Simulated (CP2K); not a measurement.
**C2H7OSi2 (SMILES C=C[SiH]O[SiH3]): GFN2-xTB**

Aim: the vertical electron affinity of C2H7OSi2 at GFN2-xTB, from 2 runs. 

Program for the calculation: CP2K 2026.2.

3 further runs of the same task are left out: 2 that didn't finish, 1 set aside as unsound or not needed.

### 1 Starting point

C2H7OSi2: 12 atoms, total charge 0, spin state doublet. SMILES: `C=C[SiH]O[SiH3]`. The shape comes from a force field and isn't a relaxed structure. This is one conformer, not always the lowest.

Bond lengths: C1–C2 1.301 Å, C2–Si3 1.803 Å, Si3–O4 1.758 Å, O4–Si5 1.611 Å, C1–H6 1.081 Å, C1–H7 1.130 Å, C2–H8 1.046 Å, Si3–H9 1.447 Å, Si5–H10 1.453 Å, Si5–H11 1.493 Å, Si5–H12 1.467 Å. Some angles: C1–C2–Si3 124.6°, C2–Si3–O4 113.5°, Si3–O4–Si5 137.0°, C1–C2–H8 121.5°, Si3–C2–H8 113.9°, C2–C1–H6 128.6°, C2–C1–H7 119.8°, C2–Si3–H9 112.3°, O4–Si3–H9 108.0°, O4–Si5–H10 110.7°.

### 2 Energy and forces at GFN2-xTB

Input file molecule.xyz:

```xyz
12

C     -1.661100     1.458700    -0.063300
C     -1.804500     0.171700     0.062400
Si    -0.681600    -0.897400     0.983100
O      1.002400    -0.403200     0.878200
Si     2.185900    -0.475500    -0.211700
H     -0.907000     2.099100     0.372200
H     -2.419800     2.052900    -0.652600
H     -2.580400    -0.341400    -0.416700
H     -0.770300    -2.278900     0.561200
H      1.811800     0.231200    -1.424300
H      3.357100     0.200200     0.421700
H      2.544400    -1.872700    -0.476200
```

Input file run.inp:

```
&global
 project_name run
 run_type ENERGY_FORCE
 print_level MEDIUM
&end global

&force_eval
 method QUICKSTEP
 &dft
  multiplicity 2
  uks T
  &qs
   method XTB
   eps_default 1.0E-10
   &xtb
    gfn_type TBLITE
    &tblite
     method GFN2
    &end tblite
    check_atomic_charges F
   &end xtb
  &end qs
  &poisson
   periodic NONE
   poisson_solver ANALYTIC
  &end poisson
  &scf
   scf_guess ATOMIC
   eps_scf 1.0E-06
   max_scf 150
   added_mos 4
   &diagonalization
    algorithm STANDARD
   &end diagonalization
   &mixing
    method DIRECT_P_MIXING
    alpha 0.4
   &end mixing
   &smear ON
    method FERMI_DIRAC
    electronic_temperature [K] 300
   &end smear
  &end scf
  &print
   &moments
    periodic F
    reference COM
    max_moment 1
   &end moments
   &mo ON
    energies T
    occupation_numbers T
    ndigits 6
    &each
     qs_scf 0
    &end each
    add_last NUMERIC
   &end mo
   &hirshfeld OFF
   &end hirshfeld
  &end print
 &end dft
 &subsys
  &cell
   abc 17.9 16.4 14.4
   periodic NONE
  &end cell
  &topology
   coord_file_name molecule.xyz
   coord_file_format XYZ
   &center_coordinates
   &end center_coordinates
  &end topology
 &end subsys
 &print
  &forces ON
  &end forces
 &end print
&end force_eval
```

The run is started by

```console
$ OMP_NUM_THREADS=1 cp2k.psmp -i run.inp > run.out 2>&1
```

The program printed:

```text
CP2K| version string:                                       CP2K version 2026.2
[...]
 GLOBAL| Method name                                                        CP2K
[...]
 GLOBAL| Run type                                                   ENERGY_FORCE
[...]
                             - Atoms:                                         12
[...]
                             - Spherical basis functions:                     37
[...]
 Number of electrons:                                                         15
[...]
  *** SCF run converged in    22 steps ***
[...]
  Fermi energy:                                                -0.29522546968324
[...]
 TB_DIPOLE| Moment [Debye]         -1.76218533      -0.89147407       0.23493232
 TB_DIPOLE| Derivative [a.u.]       0.00000000       0.00000000       0.00000000
[...]
 ENERGY| Total FORCE_EVAL ( QS ) energy [hartree]            -15.370172025427930
 FORCES| Atomic forces [hartree/bohr]
 FORCES|   Atom     x               y               z               |f|
 FORCES|      1 -2.45391721E-02  5.74945786E-02 -2.12741091E-02   6.60332133E-02
 FORCES|      2  9.28226781E-03 -5.63021450E-03  2.31218559E-03   1.10998204E-02
 FORCES|      3  5.85310857E-02 -6.97770302E-03  1.50882297E-02   6.08459613E-02
 FORCES|      4 -4.17674171E-02 -1.26435498E-02  2.17554397E-03   4.36933573E-02
 FORCES|      5  1.65069689E-02  3.54815679E-03  6.22727083E-03   1.79957867E-02
 FORCES|      6  1.63557539E-03 -8.81581139E-03  1.30914535E-03   9.06131883E-03
 FORCES|      7  1.64061003E-02 -1.17059629E-02  1.06268952E-02   2.27842181E-02
 FORCES|      8 -2.33422664E-02 -7.73539852E-03 -1.05055051E-02   2.67406699E-02
 FORCES|      9  2.10266888E-03 -5.00935667E-03  4.07537530E-04   5.44802326E-03
 FORCES|     10 -2.65816684E-03  6.20867047E-04 -3.52433829E-03   4.45783436E-03
 FORCES|     11 -9.62143868E-03 -3.68187727E-03 -2.09572939E-03   1.05128675E-02
 FORCES|     12 -2.53620581E-03  5.36271637E-04 -7.47126264E-04   2.69780000E-03
 FORCES| Sum    -7.06899816E-17 -1.62521906E-16 -4.11996826E-18
[...]
```

It took 0.92 s on 1 thread of AMD EPYC 9R45 (Zen 5), shared host; peak memory 0.19 GiB.

### 3 The singlet anion, same level

molecule.xyz is that of step 2.

Input file gas.inp:

```
&GLOBAL
  PROJECT gas
  RUN_TYPE ENERGY_FORCE
  PRINT_LEVEL MEDIUM
&END

&FORCE_EVAL
  METHOD QUICKSTEP
  &DFT
    CHARGE -1
    MULTIPLICITY 1
    &QS
      METHOD XTB
      EPS_DEFAULT 1.0E-10
      &XTB
        GFN_TYPE TBLITE
        &TBLITE
          METHOD GFN2
        &END
        CHECK_ATOMIC_CHARGES F
      &END
    &END
    &POISSON
      PERIODIC NONE
      POISSON_SOLVER ANALYTIC
    &END
    &SCF
      SCF_GUESS ATOMIC
      EPS_SCF 1.0E-06
      MAX_SCF 150
      ADDED_MOS 8
      &DIAGONALIZATION
        ALGORITHM STANDARD
      &END
      &MIXING
        METHOD DIRECT_P_MIXING
        ALPHA 0.4
      &END
      &SMEAR ON
        METHOD FERMI_DIRAC
        ELECTRONIC_TEMPERATURE [K] 300
      &END
    &END
    &PRINT
      &MOMENTS
        PERIODIC F
        REFERENCE COM
        MAX_MOMENT 1
      &END
      &MO ON
        ENERGIES T
        OCCUPATION_NUMBERS T
        NDIGITS 6
        &EACH
          QS_SCF 0
        &END
        ADD_LAST NUMERIC
      &END
      &HIRSHFELD OFF
      &END
    &END
  &END
  &SUBSYS
    &CELL
      ABC [angstrom] 17.9 16.4 14.4
      PERIODIC NONE
    &END
    &TOPOLOGY
      COORD_FILE_NAME molecule.xyz
      COORD_FILE_FORMAT XYZ
      &CENTER_COORDINATES
      &END
    &END
  &END
  &PRINT
    &FORCES ON
    &END
  &END
&END
```

The run is started by

```console
$ OMP_NUM_THREADS=1 cp2k.psmp gas.inp > gas.out
```

The program printed:

```text
CP2K| version string:                                       CP2K version 2026.2
[...]
 GLOBAL| Method name                                                        CP2K
[...]
 GLOBAL| Run type                                                   ENERGY_FORCE
[...]
                             - Atoms:                                         12
[...]
                             - Spherical basis functions:                     37
[...]
 Number of electrons:                                                         30
[...]
  *** SCF run converged in    27 steps ***
[...]
  Fermi energy:                                                -0.05206024058658
[...]
 TB_DIPOLE| Moment [Debye]          0.73229245      -0.59627928       0.55564239
 TB_DIPOLE| Derivative [a.u.]       0.00000000       0.00000000       0.00000000
[...]
 ENERGY| Total FORCE_EVAL ( QS ) energy [hartree]            -15.552770965614963
 FORCES| Atomic forces [hartree/bohr]
 FORCES|   Atom     x               y               z               |f|
 FORCES|      1 -2.36336520E-02  5.85055465E-02 -2.13380629E-02   6.66090189E-02
 FORCES|      2  2.86751389E-02 -2.31593417E-02 -5.46576598E-03   3.72624918E-02
 FORCES|      3  1.48532956E-02 -2.58451095E-03  4.55904148E-02   4.80186007E-02
 FORCES|      4  1.12700880E-02 -5.75265909E-03 -2.16271532E-02   2.50567701E-02
 FORCES|      5 -1.96121402E-02  4.84587491E-03  2.99144523E-02   3.60969944E-02
 FORCES|      6  3.43233401E-03 -8.56757382E-03  5.34327878E-04   9.24498481E-03
 FORCES|      7  1.01226374E-02 -5.55711346E-03  1.01342103E-02   1.53639681E-02
 FORCES|      8 -2.84424291E-02 -7.21312593E-03 -9.50696913E-03   3.08445039E-02
 FORCES|      9  4.15088619E-03 -7.57094003E-03 -1.43358526E-02   1.67351623E-02
 FORCES|     10  1.35572042E-03  1.31796076E-03 -7.61648393E-03   7.84766372E-03
 FORCES|     11 -3.90823816E-03 -2.43517393E-03 -2.88079641E-03   5.43170190E-03
 FORCES|     12  1.73635911E-03 -1.82894321E-03 -3.40232122E-03   4.23506386E-03
 FORCES| Sum    -2.01661604E-17  3.17020715E-16  2.72785267E-16
[...]
```

Wall time 0.88 s (1 thread of AMD EPYC 9R45 (Zen 5), shared host); peak memory 0.19 GiB.

### 4 Results

At GFN2-xTB:

| quantity | value |
| --- | --- |
| doublet C2H7OSi2: total energy | -15.37017 Eh |
| doublet C2H7OSi2: dipole moment (from atomic charges alone) | 1.99 D |
| doublet C2H7OSi2: HOMO energy (highest over α and β) | -8.31 eV |
| doublet C2H7OSi2: LUMO energy (lowest over α and β) | -7.76 eV |
| doublet C2H7OSi2: largest force on an atom | 3.396 eV/Å |
| singlet anion: total energy | -15.55277 Eh |
| singlet anion: HOMO energy | -2.26 eV |
| singlet anion: LUMO energy | -0.57 eV |
| singlet anion: HOMO–LUMO gap | 1.69 eV |
| singlet anion: largest force on an atom | 3.425 eV/Å |
| vertical electron affinity (to the singlet anion) | 4.969 eV |

What this shows: At fixed nuclei the extra electron is bound by 4.97 eV (479 kJ/mol). The largest force (doublet C2H7OSi2) is 3.40 eV/Å: the shape isn't a stationary point for this species at this level. A minimal valence basis can't be trusted even for the sign of an electron affinity. xTB total energies overstate such differences by several eV unless an empirical shift is taken off; none is applied here. The dipole (doublet C2H7OSi2) comes from point charges on the atoms alone, without atomic dipoles, so it is partial.
